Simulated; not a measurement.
# CBrF₂−: an energy map over bond length F1–C2 and bond length C2–F3

A grid of calculations on CBrF₂, SMILES F[C-](F)Br, charge −1, to see where the energy is lowest and how it rises around there.

Method: RKS r2SCAN0-D4/def2-TZVPD; program: unnamed code.

### 1 Starting geometry

SMILES `F[C-](F)Br`, 4 atoms, charge -1, spin multiplicity 1.

Atoms are counted from 1 here; the program's logs count them from 0.

Bond lengths: F1–C2 1.383 Å, C2–F3 1.383 Å. Angles: F1–C2–F3 101.6°.

Geometry (Å):

```
F     0.7208    0.4396    1.0675
C    -0.2705   -0.3349    0.4920
F     0.4755   -1.2558   -0.2216
Br   -0.9258    1.1512   -1.3378
```

### 2 Geometry optimisation

input.yaml reads:

```yaml
crystal:
  periodic: [false, false, false]
  atoms:
    - { symbol: F, position_ang: [0.720838, 0.439559, 1.067471] }
    - { symbol: C, position_ang: [-0.270487, -0.334897, 0.491953] }
    - { symbol: F, position_ang: [0.475453, -1.255827, -0.221609] }
    - { symbol: Br, position_ang: [-0.925815, 1.151156, -1.337805] }
total_charge: -1
basis:
  gaussian: { orbitals: def2-TZVPD }
hamiltonian:
  xc: { name: r2SCAN0 }
  dispersion: d4
output:
  forces: true
relax:
  f_tol: 0.003
  max_steps: 120
```

Started as:

```
> dft run input.yaml --threads 1 --pin off --max-ram 2560MiB --backend cpu --events-out ev --progress --plain --runs-dir out
```

The program printed (excerpt; [...] marks lines left out):

```text
Warning: RAYON_NUM_THREADS=1 ignored (pool sized by the plan → 1); use --threads N
[...]
Functional definition: r2SCAN0
[...]
1040 factors; their error is unknown
[...]
mean field -76515.83684087 eV, -2811.9051396049 hartree, gradient 2.0e-5 eV, S^2 0.000000; 0 other end points of the search recorded, 0 dependent functions left out
[...]
reference -76515.83685689 eV, -2811.9051401937 hartree; 30, 30 occupied and 144, 144 virtual orbitals, 1040 factors
relax step   1: F+E_penalty+E_count = -76515.85666926 eV  Δ(F+E_penalty+E_count) = +0.000e0 eV  max|allowed force component| = 1.222e0 eV/Å  Δτ_max = 0.0000 Å  (30 SCF iters, accepted)
[...]
relax step   3: F+E_penalty+E_count = -76515.87940229 eV  Δ(F+E_penalty+E_count) = -1.633e-2 eV  max|allowed force component| = 5.814e-1 eV/Å  Δτ_max = 0.0658 Å  (31 SCF iters, accepted)
[...]
relax step   5: F+E_penalty+E_count = -76515.90021802 eV  Δ(F+E_penalty+E_count) = -4.323e-3 eV  max|allowed force component| = 4.448e-1 eV/Å  Δτ_max = 0.0488 Å  (32 SCF iters, accepted)
[...]
relax step   7: F+E_penalty+E_count = -76515.90720341 eV  Δ(F+E_penalty+E_count) = -5.915e-4 eV  max|allowed force component| = 1.836e-2 eV/Å  Δτ_max = 0.0069 Å  (33 SCF iters, accepted)
[...]
relax step   8: F+E_penalty+E_count = -76515.90719616 eV  Δ(F+E_penalty+E_count) = +7.246e-6 eV  max|allowed force component| = 3.068e-2 eV/Å  Δτ_max = 0.0012 Å  (34 SCF iters, rejected (line search))
[...]
relax step   9: F+E_penalty+E_count = -76515.90721654 eV  Δ(F+E_penalty+E_count) = -1.313e-5 eV  max|allowed force component| = 2.341e-3 eV/Å  Δτ_max = 0.0006 Å  (34 SCF iters, accepted)
1040 factors; their error is unknown
[...]
mean field -76515.88747523 eV, -2811.9070003836 hartree, gradient 2.6e-5 eV, S^2 0.000000; 1 other end points of the search recorded, 0 dependent functions left out
[...]
reference -76515.88749104 eV, -2811.9070009645 hartree; 30, 30 occupied and 144, 144 virtual orbitals, 1040 factors
Total energy: -76515.90723235 eV, -2811.9077264441 hartree
Atom 0 at     0.707652     0.418089     1.048917 Å, force     0.000368    -0.002341    -0.001245 eV/Å
Atom 1 at    -0.248581    -0.349363     0.506805 Å, force    -0.000972     0.000535    -0.000518 eV/Å
Atom 2 at     0.469063    -1.230430    -0.204504 Å, force     0.000953     0.001705     0.001830 eV/Å
Atom 3 at    -0.928145     1.161696    -1.351208 Å, force    -0.000349     0.000101    -0.000067 eV/Å
Dipole moment:     0.272512    -0.125579     0.113290 e Å
```

Run time: 44 s. Hardware: 1 thread of AMD EPYC 9R45 (Zen 5), shared host; peak memory 0.41 GiB.

The steps of the relaxation:

```csv
step,energy from step 1 (eV),largest force component (eV/Å)
1,0.0000,1.2222
2,-0.0064,1.0381
3,-0.0227,0.5814
4,-0.0392,0.3020
5,-0.0435,0.4448
6,-0.0499,0.1674
7,-0.0505,0.0184
8,-0.0505,0.0307
9,-0.0505,0.0023
```

Distances of close pairs at the start and the end, largest changes first:

```csv
bond,before (Å),after (Å),change (Å)
F1–C2,1.383,1.341,-0.043
C2–F3,1.383,1.341,-0.043
```

### 3 Plan of the scan

- bond length F1–C2: 11 values from 1.180 to 1.676 Å
- bond length C2–F3: 11 values from 1.099 to 2.011 Å

Nothing else is relaxed (all other coordinates rigid). Energies count from the relaxed molecule at the same level. Points are written as (first, second).

Below, 3 of the grid's runs; all are launched alike.

### 4 Point (1.329 Å, 1.373 Å)

input.yaml reads:

```yaml
crystal:
  periodic: [false, false, false]
  atoms:
    - { symbol: F, position_ang: [0.707652, 0.418089, 1.048917] }
    - { symbol: C, position_ang: [-0.240296, -0.342714, 0.511502] }
    - { symbol: F, position_ang: [0.494684, -1.245064, -0.216989] }
    - { symbol: Br, position_ang: [-0.928145, 1.161696, -1.351208] }
total_charge: -1
basis:
  gaussian: { orbitals: def2-TZVPD }
hamiltonian:
  xc: { name: r2SCAN0 }
  dispersion: d4
output:
  forces: true
```

Started as:

```
> dft run input.yaml --threads 1 --pin off --max-ram 2560MiB --backend cpu --events-out ev --progress --plain --runs-dir out
```

The program printed (excerpt; [...] marks lines left out):

```text
Warning: RAYON_NUM_THREADS=1 ignored (pool sized by the plan → 1); use --threads N
[...]
[... 1 set-up line as earlier in the session ...]
[...]
1040 factors; their error is unknown
[...]
mean field -76515.87355526 eV, -2811.9064888338 hartree, gradient 5.8e-6 eV, S^2 0.000000; 0 other end points of the search recorded, 0 dependent functions left out
[...]
reference -76515.87357114 eV, -2811.9064894174 hartree; 30, 30 occupied and 144, 144 virtual orbitals, 1040 factors
Total energy: -76515.89329959 eV, -2811.9072144245 hartree
Atom 0 at     0.707652     0.418089     1.048917 Å, force     0.131071     0.046203     0.011147 eV/Å
Atom 1 at    -0.240296    -0.342714     0.511502 Å, force     0.211675    -0.554641    -0.488772 eV/Å
Atom 2 at     0.494684    -1.245064    -0.216989 Å, force    -0.364646     0.539513     0.431012 eV/Å
Atom 3 at    -0.928145     1.161696    -1.351208 Å, force     0.021900    -0.031075     0.046614 eV/Å
Dipole moment:     0.262417    -0.081795     0.130503 e Å
```

It took 4.5 s on 1 thread of AMD EPYC 9R45 (Zen 5), shared host; peak memory 0.4 GiB.

On the map this point reads 0.32 kcal/mol.

### 5 Grid point (1.329 Å, 1.920 Å)

input.yaml: that of step 4 with these lines changed.

```diff
@@ -5,3 +5,3 @@
     - { symbol: C, position_ang: [-0.240296, -0.342714, 0.511502] }
-    - { symbol: F, position_ang: [0.494684, -1.245064, -0.216989] }
+    - { symbol: F, position_ang: [0.787498, -1.604558, -0.507218] }
     - { symbol: Br, position_ang: [-0.928145, 1.161696, -1.351208] }
```

Started as:

```
> dft run input.yaml --threads 1 --pin off --max-ram 2560MiB --backend cpu --events-out ev --progress --plain --runs-dir out
```

The program printed (excerpt; [...] marks lines left out):

```text
Warning: RAYON_NUM_THREADS=1 ignored (pool sized by the plan → 1); use --threads N
[...]
[... 1 set-up line as earlier in the session ...]
[...]
1040 factors; their error is unknown
[...]
mean field -76514.32652690 eV, -2811.8496365902 hartree, gradient 1.0e-5 eV, S^2 0.000000; 0 other end points of the search recorded, 0 dependent functions left out
[...]
reference -76514.32654364 eV, -2811.8496372054 hartree; 30, 30 occupied and 144, 144 virtual orbitals, 1040 factors
Total energy: -76514.34654545 eV, -2811.8503722585 hartree
Atom 0 at     0.707652     0.418089     1.048917 Å, force    -1.232469    -1.533807    -1.084143 eV/Å
Atom 1 at    -0.240296    -0.342714     0.511502 Å, force     2.277447     0.081251    -1.431528 eV/Å
Atom 2 at     0.787498    -1.604558    -0.507218 Å, force    -1.306315     2.073255     1.713492 eV/Å
Atom 3 at    -0.928145     1.161696    -1.351208 Å, force     0.261337    -0.620700     0.802179 eV/Å
Dipole moment:    -0.144733     0.587407     0.278195 e Å
```

It took 4.7 s on 1 thread of AMD EPYC 9R45 (Zen 5), shared host; peak memory 0.4 GiB.

That is 36.0 kcal/mol from the zero.

### 6 Point (1.477 Å, 2.011 Å)

input.yaml reads:

```yaml
crystal:
  periodic: [false, false, false]
  atoms:
    - { symbol: F, position_ang: [0.707652, 0.418089, 1.048917] }
    - { symbol: C, position_ang: [-0.345861, -0.427438, 0.451654] }
    - { symbol: F, position_ang: [0.730645, -1.749089, -0.615349] }
    - { symbol: Br, position_ang: [-0.928145, 1.161696, -1.351208] }
total_charge: -1
basis:
  gaussian: { orbitals: def2-TZVPD }
hamiltonian:
  xc: { name: r2SCAN0 }
  dispersion: d4
output:
  forces: true
```

Started as:

```
> dft run input.yaml --threads 1 --pin off --max-ram 2560MiB --backend cpu --events-out ev --progress --plain --runs-dir out
```

The program printed (excerpt; [...] marks lines left out):

```text
Warning: RAYON_NUM_THREADS=1 ignored (pool sized by the plan → 1); use --threads N
[...]
[... 1 set-up line as earlier in the session ...]
[...]
1040 factors; their error is unknown
[...]
mean field -76513.53876011 eV, -2811.8206866946 hartree, gradient 2.3e-5 eV, S^2 0.000000; 0 other end points of the search recorded, 0 dependent functions left out
[...]
reference -76513.53877726 eV, -2811.8206873251 hartree; 30, 30 occupied and 144, 144 virtual orbitals, 1040 factors
Total energy: -76513.55918933 eV, -2811.8214374546 hartree
Atom 0 at     0.707652     0.418089     1.048917 Å, force    -2.913602    -2.861476    -1.791968 eV/Å
Atom 1 at    -0.345861    -0.427438     0.451654 Å, force     4.092275     1.809659    -0.998216 eV/Å
Atom 2 at     0.730645    -1.749089    -0.615349 Å, force    -1.435010     2.090358     1.712920 eV/Å
Atom 3 at    -0.928145     1.161696    -1.351208 Å, force     0.256337    -1.038541     1.077264 eV/Å
Dipole moment:    -0.328771     0.662691     0.128487 e Å
```

Wall time 4.1 s (1 thread of AMD EPYC 9R45 (Zen 5), shared host); peak memory 0.39 GiB.

Energy on the map's scale: 54.1 kcal/mol.

### 7 All points together

121 points were computed. Energies in kcal/mol, from the relaxed molecule at the same level:

| bond length C2–F3 (Å) ↓, bond length F1–C2 (Å) → | 1.180 | 1.229 | 1.279 | 1.329 | 1.378 | 1.428 | 1.477 | 1.527 | 1.577 | 1.626 | 1.676 |
| --- | --- | --- | --- | --- | --- | --- | --- | --- | --- | --- | --- |
| 2.011 | 44.1 | 40.7 | 40.3 | 42.0 | 45.2 | 49.4 | 54.1 | 59.4 | 64.9 | 70.4 | 76.1 |
| 1.920 | 38.9 | 35.2 | 34.5 | 36.0 | 38.9 | 42.9 | 47.5 | 52.6 | 57.9 | 63.3 | 68.8 |
| 1.829 | 33.5 | 29.4 | 28.4 | 29.6 | 32.2 | 36.0 | 40.4 | 45.2 | 50.4 | 55.6 | 60.9 |
| 1.737 | 27.9 | 23.3 | 21.9 | 22.8 | 25.2 | 28.6 | 32.7 | 37.4 | 42.3 | 47.3 | 52.4 |
| 1.646 | 22.4 | 17.4 | 15.5 | 16.0 | 18.0 | 21.2 | 25.0 | 29.4 | 34.0 | 38.8 | 43.7 |
| 1.555 | 17.4 | 11.8 | 9.4 | 9.4 | 11.0 | 13.8 | 17.3 | 21.4 | 25.8 | 30.3 | 35.0 |
| 1.464 | 13.7 | 7.3 | 4.3 | 3.7 | 4.9 | 7.3 | 10.4 | 14.2 | 18.3 | 22.5 | 26.9 |
| 1.373 | 12.6 | 5.3 | 1.5 | 0.3 | 0.9 | 2.8 | 5.5 | 8.9 | 12.6 | 16.4 | 20.5 |
| 1.282 | 16.5 | 8.2 | 3.5 | 1.5 | 1.4 | 2.7 | 4.8 | 7.7 | 10.9 | 14.3 | 18.0 |
| 1.190 | 30.3 | 20.7 | 14.8 | 11.8 | 10.8 | 11.2 | 12.6 | 14.8 | 17.4 | 20.2 | 23.4 |
| 1.099 | 61.4 | 50.1 | 42.7 | 38.4 | 36.2 | 35.5 | 35.9 | 37.2 | 38.9 | 41.1 | 43.5 |

On the same grid, largest force on an atom (eV/Å):

| bond length C2–F3 (Å) ↓, bond length F1–C2 (Å) → | 1.180 | 1.229 | 1.279 | 1.329 | 1.378 | 1.428 | 1.477 | 1.527 | 1.577 | 1.626 | 1.676 |
| --- | --- | --- | --- | --- | --- | --- | --- | --- | --- | --- | --- |
| 2.011 | 5.8 | 3.1 | 2.7 | 2.8 | 3.5 | 4.1 | 4.6 | 4.9 | 5.1 | 5.3 | 5.4 |
| 1.920 | 6.2 | 3.4 | 2.9 | 3.0 | 3.4 | 4.0 | 4.5 | 4.8 | 5.0 | 5.2 | 5.3 |
| 1.829 | 6.5 | 3.7 | 3.0 | 3.2 | 3.3 | 3.9 | 4.3 | 4.7 | 4.9 | 5.1 | 5.2 |
| 1.737 | 6.9 | 4.1 | 3.1 | 3.3 | 3.4 | 3.7 | 4.2 | 4.5 | 4.7 | 4.9 | 5.1 |
| 1.646 | 7.3 | 4.4 | 3.0 | 3.3 | 3.4 | 3.6 | 4.0 | 4.3 | 4.6 | 4.7 | 4.9 |
| 1.555 | 7.7 | 4.6 | 2.9 | 3.0 | 3.2 | 3.4 | 3.7 | 4.0 | 4.3 | 4.4 | 4.6 |
| 1.464 | 7.9 | 4.7 | 2.7 | 2.3 | 2.6 | 2.8 | 3.2 | 3.5 | 3.8 | 4.0 | 4.1 |
| 1.373 | 8.3 | 4.7 | 2.1 | 0.8 | 1.2 | 2.1 | 2.6 | 3.0 | 3.2 | 3.3 | 3.4 |
| 1.282 | 9.4 | 5.6 | 2.8 | 2.3 | 2.0 | 2.4 | 2.7 | 2.9 | 3.0 | 3.1 | 3.1 |
| 1.190 | 10.8 | 9.3 | 8.6 | 8.0 | 7.5 | 7.1 | 7.1 | 7.1 | 7.0 | 6.9 | 6.7 |
| 1.099 | 21.0 | 20.1 | 19.2 | 18.4 | 17.7 | 17.1 | 16.5 | 16.2 | 16.0 | 15.8 | 15.6 |

### 8 Summary of results

```
                       quantity                                                                             value
                   lowest point                                                 (1.329 Å, 1.373 Å), 0.32 kcal/mol
         highest computed point                                (1.676 Å, 2.011 Å), 75.8 kcal/mol above the lowest
largest force on an atom (eV/Å)  0.8 at (1.329 Å, 1.373 Å) to 21.0 at (1.180 Å, 1.099 Å); 0.8 at the lowest point
        time for the whole task                                                  9.7 min on 1 thread, shared host
```

In words: The lowest computed point is at (1.329 Å, 1.373 Å), 0.32 kcal/mol from the relaxed molecule at the same level. The grid shows no other well, apart from its symmetry copies. The highest computed point, (1.676 Å, 2.011 Å), lies 75.8 kcal/mol above the lowest. Round the minimum the valley is somewhat tilted: raising bond length F1–C2 shifts the best value of bond length C2–F3 downwards (coupling k₁₂/√(k₁₁k₂₂) about 0.2).
